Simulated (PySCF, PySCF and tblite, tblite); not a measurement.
# C8H14: conformers and averaged spectra, part 3 of 4

PySCF and tblite. Atoms count from 0. The steps go on from the part before.

## 13. Couplings, conformer 2: B3LYP/6-31G*+pcJ-1

What the job is given:

```
{"job": {"xc": "B3LYP", "basis": {"default": "6-31G*", "H": "pcJ-1"}, "nuclei": ["H", "F", "P", "Si", "B"], "kind": "j"}, "charge": 0, "multiplicity": 1}
C      3.007125    -0.125282    -0.495339
C      2.110325    -0.599548     0.348676
C      0.692128    -0.139050     0.520545
C     -0.262130    -1.302672     0.215497
C     -1.711691    -0.896821     0.461823
C     -2.077970     0.319369    -0.382506
C     -1.131976     1.477229    -0.080715
C      0.315535     1.067342    -0.337531
H      2.802518     0.689210    -1.168144
H      4.002074    -0.535576    -0.544810
H      2.381299    -1.423442     0.999097
H      0.560726     0.133357     1.576838
H     -0.136869    -1.596999    -0.829311
H     -0.006786    -2.163242     0.838006
H     -1.846249    -0.656698     1.519429
H     -2.374305    -1.731368     0.221823
H     -3.109380     0.616605    -0.180955
H     -2.005129     0.059608    -1.441202
H     -1.246040     1.775057     0.964584
H     -1.387776     2.338242    -0.702310
H      0.433132     0.810953    -1.392444
H      0.981028     1.903112    -0.111901
```

The program printed:

```text
coarse grid: 17368 points
cycle   1  E = -313.2637635410  dE =  8.381e-01  |g| = 5.422e-01  |ddm| = 3.787e+00
cycle   2  E = -313.2310556643  dE =  3.271e-02  |g| = 6.564e-01  |ddm| = 1.190e+00
cycle   3  E = -313.3473836467  dE = -1.163e-01  |g| = 6.611e-02  |ddm| = 6.951e-01
cycle   4  E = -313.3482760600  dE = -8.924e-04  |g| = 2.581e-02  |ddm| = 9.779e-02
cycle   5  E = -313.3484306885  dE = -1.546e-04  |g| = 9.014e-03  |ddm| = 3.016e-02
cycle   6  E = -313.3484489866  dE = -1.830e-05  |g| = 3.707e-03  |ddm| = 1.063e-02
cycle   7  E = -313.3484526076  dE = -3.621e-06  |g| = 2.755e-04  |ddm| = 3.391e-03
final grid: 164872 points
cycle   8  E = -313.2879356710  dE = -6.994e-05  |g| = 8.442e-03  |ddm| = 3.816e-02
cycle   9  E = -313.2879245108  dE =  1.116e-05  |g| = 1.067e-02  |ddm| = 1.792e-02
cycle  10  E = -313.2879546471  dE = -3.014e-05  |g| = 1.099e-03  |ddm| = 1.093e-02
cycle  11  E = -313.2879549181  dE = -2.711e-07  |g| = 4.134e-04  |ddm| = 1.401e-03
cycle  12  E = -313.2879549586  dE = -4.053e-08  |g| = 1.377e-04  |ddm| = 4.425e-04
cycle  13  E = -313.2879549632  dE = -4.588e-09  |g| = 3.722e-05  |ddm| = 1.500e-04
cycle  14  E = -313.2879549636  dE = -3.586e-10  |g| = 2.796e-06  |ddm| = 3.682e-05
converged SCF energy = -313.2879549636

Indirect spin-spin couplings (Hz)
  i      j    bonds     total        FC       PSO       DSO        SD
  8 H    9 H    2     -0.570     0.077     2.739    -3.385         -
  8 H   10 H    3     17.154    18.759     1.616    -3.222         -
  8 H   11 H    4     -2.991    -2.558     0.761    -1.195         -
  8 H   13 H    5     -0.335     0.042     0.751    -1.128         -
  8 H   14 H    6     -0.247     0.003     0.598    -0.847         -
  8 H   15 H    6     -0.247     0.000     0.593    -0.841         -
  8 H   16 H    7     -0.218     0.002     0.559    -0.778         -
  8 H   20 H    5      0.611    -0.089    -1.609     2.309         -
  8 H   21 H    5      0.498    -0.120    -1.416     2.034         -
  9 H   10 H    3     12.224    12.729     0.041    -0.546         -
  9 H   11 H    4     -2.922    -2.389     0.968    -1.501         -
  9 H   13 H    5     -0.209     0.040     0.486    -0.735         -
  9 H   14 H    6     -0.254     0.023     0.610    -0.886         -
  9 H   16 H    7     -0.305    -0.018     0.652    -0.938         -
  9 H   17 H    7     -0.220    -0.010     0.436    -0.647         -
  9 H   18 H    6     -0.244     0.055     0.638    -0.937         -
  9 H   19 H    6     -0.203     0.071     0.623    -0.897         -
  9 H   20 H    5     -0.240     0.094     0.560    -0.893         -
  9 H   21 H    5     -0.295     0.046     0.578    -0.920         -
 10 H   11 H    3      4.573     4.476     0.123    -0.025         -
 10 H   12 H    4     -0.274    -0.198     0.290    -0.366         -
 10 H   13 H    4      0.371    -0.165    -1.077     1.613         -
 10 H   15 H    5     -0.221    -0.034     0.593    -0.780         -
 10 H   16 H    6     -0.338    -0.036     0.787    -1.089         -
 10 H   17 H    6     -0.255    -0.006     0.651    -0.900         -
 10 H   18 H    5     -0.191     0.026     0.614    -0.831         -
 10 H   19 H    5      0.333     0.703     0.926    -1.296         -
 10 H   20 H    4     -1.034    -0.512     0.978    -1.500         -
 10 H   21 H    4     -0.977    -0.482     0.936    -1.432         -
 11 H   12 H    3     11.578    12.377     1.734    -2.533         -
 11 H   13 H    3      3.168     3.068     0.075     0.025         -
 11 H   14 H    4      0.267    -0.301    -1.261     1.829         -
 11 H   15 H    4     -0.583    -0.176     0.972    -1.379         -
 11 H   17 H    5     -0.435    -0.015     0.974    -1.395         -
 11 H   18 H    4      0.301    -0.276    -1.296     1.874         -
 11 H   19 H    4     -0.633    -0.224     0.961    -1.371         -
 11 H   20 H    3     10.680    11.488     1.713    -2.520         -
 11 H   21 H    3      2.947     2.885     0.014     0.048         -
 12 H   13 H    2    -13.485   -13.264     1.597    -1.817         -
 12 H   14 H    3     12.528    13.394     1.748    -2.614         -
 12 H   15 H    3      3.538     3.543     0.112    -0.117         -
 12 H   16 H    4     -0.697    -0.258     1.006    -1.445         -
 12 H   17 H    4      0.207    -0.288    -1.146     1.640         -
 12 H   18 H    5     -0.442     0.004     1.006    -1.452         -
 12 H   19 H    5     -0.217     0.104     0.723    -1.044         -
 12 H   20 H    4      0.285    -0.276    -1.285     1.847         -
 12 H   21 H    4     -0.638    -0.217     1.016    -1.437         -
 13 H   14 H    3      3.596     3.588     0.105    -0.096         -
 13 H   15 H    3      3.744     3.798     0.178    -0.232         -
 13 H   16 H    4      0.983     1.453     1.208    -1.677         -
 13 H   17 H    4     -0.727    -0.289     0.992    -1.431         -
 13 H   18 H    5     -0.243     0.073     0.729    -1.045         -
 13 H   20 H    4     -0.606    -0.168     0.992    -1.430         -
 13 H   21 H    4      1.706     2.206     1.255    -1.754         -
 14 H   15 H    2    -13.465   -13.168     1.748    -2.045         -
 14 H   16 H    3      3.614     3.636     0.156    -0.178         -
 14 H   17 H    3     12.435    13.323     1.790    -2.678         -
 14 H   18 H    4      0.191    -0.285    -1.110     1.585         -
 14 H   19 H    4     -0.713    -0.260     1.024    -1.476         -
 14 H   20 H    5     -0.445    -0.001     0.989    -1.433         -
 14 H   21 H    5     -0.236     0.082     0.726    -1.045         -
 15 H   16 H    3      3.525     3.616     0.257    -0.347         -
 15 H   17 H    3      3.646     3.667     0.152    -0.173         -
 15 H   18 H    4     -0.711    -0.258     1.030    -1.484         -
 15 H   19 H    4      1.115     1.596     1.234    -1.714         -
 15 H   20 H    5     -0.214     0.100     0.695    -1.008         -
 16 H   17 H    2    -13.469   -13.166     1.762    -2.065         -
 16 H   18 H    3      3.538     3.563     0.163    -0.188         -
 16 H   19 H    3      3.580     3.666     0.244    -0.330         -
 16 H   20 H    4     -0.675    -0.244     0.986    -1.418         -
 16 H   21 H    4      1.002     1.463     1.200    -1.661         -
 17 H   18 H    3     12.470    13.355     1.790    -2.676         -
 17 H   19 H    3      3.591     3.615     0.156    -0.180         -
 17 H   20 H    4      0.229    -0.292    -1.201     1.722         -
 17 H   21 H    4     -0.691    -0.268     0.984    -1.407         -
 18 H   19 H    2    -13.496   -13.203     1.738    -2.031         -
 18 H   20 H    3     12.498    13.351     1.736    -2.589         -
 18 H   21 H    3      3.431     3.418     0.089    -0.077         -
 19 H   20 H    3      3.601     3.593     0.095    -0.087         -
 19 H   21 H    3      3.958     3.993     0.145    -0.180         -
 20 H   21 H    2    -12.851   -12.658     1.570    -1.763         -
```

Run time: 53 s. Hardware: 1 thread of Arm Neoverse V2, shared host; peak memory 1.2 GiB.

In short: HOMO -6.85 eV, LUMO 0.75 eV; dipole 0.40 D.

## 14. Couplings, conformer 3: B3LYP/6-31G*+pcJ-1

What the job is given:

```
{"job": {"xc": "B3LYP", "basis": {"default": "6-31G*", "H": "pcJ-1"}, "nuclei": ["H", "F", "P", "Si", "B"], "kind": "j"}, "charge": 0, "multiplicity": 1}
C      2.912487    -0.326421     0.782792
C      1.598170    -0.232473     0.712033
C      0.846873     0.058819    -0.551702
C      0.052091     1.369265    -0.446066
C     -1.149524     1.250941     0.486867
C     -2.064338     0.115619     0.039593
C     -1.294611    -1.200627     0.008345
C     -0.093927    -1.096172    -0.927494
H      3.538410    -0.195146    -0.085452
H      3.423682    -0.537319     1.707170
H      1.003101    -0.370040     1.603475
H      1.582499     0.172433    -1.356922
H      0.715262     2.165512    -0.099996
H     -0.302403     1.640007    -1.444031
H     -1.700663     2.194312     0.488030
H     -0.812110     1.066542     1.508278
H     -2.449152     0.333390    -0.959976
H     -2.918090     0.033976     0.716020
H     -1.949095    -2.006656    -0.331900
H     -0.960914    -1.452176     1.016585
H      0.466704    -2.033882    -0.920557
H     -0.454864    -0.930521    -1.945942
```

The program printed:

```text
coarse grid: 17368 points
cycle   1  E = -313.2626694503  dE =  8.326e-01  |g| = 5.403e-01  |ddm| = 3.777e+00
cycle   2  E = -313.2295075741  dE =  3.316e-02  |g| = 6.556e-01  |ddm| = 1.197e+00
cycle   3  E = -313.3453059248  dE = -1.158e-01  |g| = 8.177e-02  |ddm| = 7.160e-01
cycle   4  E = -313.3465056636  dE = -1.200e-03  |g| = 4.096e-02  |ddm| = 1.177e-01
cycle   5  E = -313.3469012558  dE = -3.956e-04  |g| = 1.420e-02  |ddm| = 4.224e-02
cycle   6  E = -313.3469505788  dE = -4.932e-05  |g| = 3.352e-03  |ddm| = 1.398e-02
cycle   7  E = -313.3469535291  dE = -2.950e-06  |g| = 2.399e-04  |ddm| = 3.419e-03
final grid: 164872 points
cycle   8  E = -313.2858044126  dE = -7.780e-05  |g| = 8.093e-03  |ddm| = 4.252e-02
cycle   9  E = -313.2857952661  dE =  9.147e-06  |g| = 1.002e-02  |ddm| = 1.700e-02
cycle  10  E = -313.2858217420  dE = -2.648e-05  |g| = 1.261e-03  |ddm| = 1.040e-02
cycle  11  E = -313.2858220959  dE = -3.539e-07  |g| = 4.730e-04  |ddm| = 1.580e-03
cycle  12  E = -313.2858221508  dE = -5.492e-08  |g| = 1.294e-04  |ddm| = 4.452e-04
cycle  13  E = -313.2858221548  dE = -3.959e-09  |g| = 3.439e-05  |ddm| = 1.406e-04
cycle  14  E = -313.2858221551  dE = -3.123e-10  |g| = 3.307e-06  |ddm| = 3.707e-05
converged SCF energy = -313.2858221551

Indirect spin-spin couplings (Hz)
  i      j    bonds     total        FC       PSO       DSO        SD
  8 H    9 H    2      0.369     1.064     2.781    -3.476         -
  8 H   10 H    3     15.994    17.585     1.582    -3.172         -
  8 H   13 H    5     -0.365    -0.177     0.441    -0.628         -
  8 H   14 H    6     -0.178     0.104     0.642    -0.924         -
  8 H   15 H    6     -0.178     0.079     0.480    -0.737         -
  8 H   16 H    7     -0.193     0.046     0.559    -0.798         -
  8 H   17 H    7     -0.287     0.007     0.667    -0.961         -
  8 H   18 H    6     -0.177     0.104     0.641    -0.923         -
  8 H   19 H    6     -0.178     0.080     0.479    -0.736         -
  8 H   21 H    5     -0.364    -0.177     0.440    -0.628         -
  9 H   10 H    3     11.134    11.626    -0.018    -0.474         -
  9 H   11 H    4     -0.608     0.023     0.939    -1.570         -
  9 H   13 H    5     -0.294     0.113     0.878    -1.285         -
  9 H   14 H    6     -0.222     0.042     0.584    -0.848         -
  9 H   16 H    7     -0.283     0.011     0.666    -0.959         -
  9 H   17 H    7     -0.219     0.002     0.494    -0.716         -
  9 H   18 H    6     -0.222     0.041     0.584    -0.847         -
  9 H   21 H    5     -0.296     0.110     0.879    -1.285         -
 10 H   11 H    3     10.508    11.437     1.715    -2.643         -
 10 H   12 H    4     -0.200    -0.174     0.112    -0.138         -
 10 H   13 H    4     -0.785    -0.293     1.150    -1.642         -
 10 H   14 H    5     -0.189     0.001     0.549    -0.739         -
 10 H   15 H    5      0.815    -0.100    -2.142     3.057         -
 10 H   16 H    6     -0.186     0.102     0.716    -1.005         -
 10 H   18 H    5     -0.186     0.004     0.549    -0.740         -
 10 H   19 H    5      0.818    -0.095    -2.140     3.053         -
 10 H   20 H    4     -0.201    -0.174     0.115    -0.143         -
 10 H   21 H    4     -0.784    -0.292     1.150    -1.643         -
 11 H   12 H    3      2.705     2.704     0.162    -0.161         -
 11 H   13 H    3      5.217     5.023    -0.224     0.418         -
 11 H   15 H    4     -1.053    -0.577     1.091    -1.567         -
 11 H   17 H    5      0.354     0.856     1.178    -1.681         -
 11 H   19 H    4     -1.051    -0.575     1.091    -1.567         -
 11 H   20 H    3      2.706     2.705     0.161    -0.160         -
 11 H   21 H    3      5.212     5.019    -0.224     0.418         -
 12 H   13 H    2    -13.711   -13.455     1.643    -1.898         -
 12 H   14 H    3      3.481     3.533     0.181    -0.232         -
 12 H   15 H    3      3.783     3.758     0.036    -0.012         -
 12 H   16 H    4     -0.694    -0.260     1.005    -1.439         -
 12 H   17 H    4      1.098     1.564     1.211    -1.677         -
 12 H   18 H    5      0.189     0.704     1.217    -1.732         -
 12 H   19 H    5     -0.239     0.088     0.750    -1.077         -
 12 H   20 H    4      1.391     1.875     1.262    -1.746         -
 12 H   21 H    4     -0.617    -0.189     1.031    -1.459         -
 13 H   14 H    3      4.284     4.267     0.080    -0.063         -
 13 H   15 H    3     13.404    14.263     1.742    -2.601         -
 13 H   16 H    4      0.188    -0.297    -1.134     1.619         -
 13 H   17 H    4     -0.722    -0.282     1.009    -1.449         -
 13 H   18 H    5     -0.201     0.124     0.742    -1.067         -
 13 H   19 H    5     -0.440     0.009     1.015    -1.464         -
 13 H   20 H    4     -0.617    -0.189     1.031    -1.459         -
 13 H   21 H    4      0.295    -0.152    -1.042     1.488         -
 14 H   15 H    2    -13.860   -13.607     1.689    -1.942         -
 14 H   16 H    3      3.605     3.625     0.154    -0.174         -
 14 H   17 H    3      3.643     3.725     0.233    -0.315         -
 14 H   18 H    4      1.148     1.623     1.233    -1.708         -
 14 H   19 H    4     -0.693    -0.258     1.012    -1.448         -
 14 H   20 H    5      0.189     0.704     1.217    -1.732         -
 14 H   21 H    5     -0.201     0.124     0.742    -1.067         -
 15 H   16 H    3     12.768    13.638     1.767    -2.637         -
 15 H   17 H    3      3.612     3.618     0.125    -0.132         -
 15 H   18 H    4     -0.693    -0.258     1.012    -1.448         -
 15 H   19 H    4      0.221    -0.279    -1.173     1.672         -
 15 H   20 H    5     -0.239     0.088     0.751    -1.078         -
 15 H   21 H    5     -0.440     0.009     1.015    -1.464         -
 16 H   17 H    2    -13.381   -13.084     1.751    -2.048         -
 16 H   18 H    3      3.604     3.624     0.154    -0.174         -
 16 H   19 H    3     12.768    13.638     1.766    -2.637         -
 16 H   20 H    4     -0.694    -0.260     1.004    -1.438         -
 16 H   21 H    4      0.187    -0.299    -1.135     1.620         -
 17 H   18 H    3      3.646     3.728     0.233    -0.315         -
 17 H   19 H    3      3.612     3.619     0.125    -0.132         -
 17 H   20 H    4      1.098     1.563     1.211    -1.677         -
 17 H   21 H    4     -0.724    -0.285     1.009    -1.448         -
 18 H   19 H    2    -13.864   -13.611     1.688    -1.941         -
 18 H   20 H    3      3.483     3.534     0.180    -0.232         -
 18 H   21 H    3      4.282     4.264     0.081    -0.063         -
 19 H   20 H    3      3.776     3.752     0.037    -0.013         -
 19 H   21 H    3     13.406    14.265     1.742    -2.601         -
 20 H   21 H    2    -13.712   -13.457     1.642    -1.897         -
```

Wall time 55 s (1 thread of Arm Neoverse V2, shared host); peak memory 1.2 GiB.

This run: HOMO -6.86 eV, LUMO 0.60 eV; dipole 0.32 D.

(Continued in part 4 of 4.)
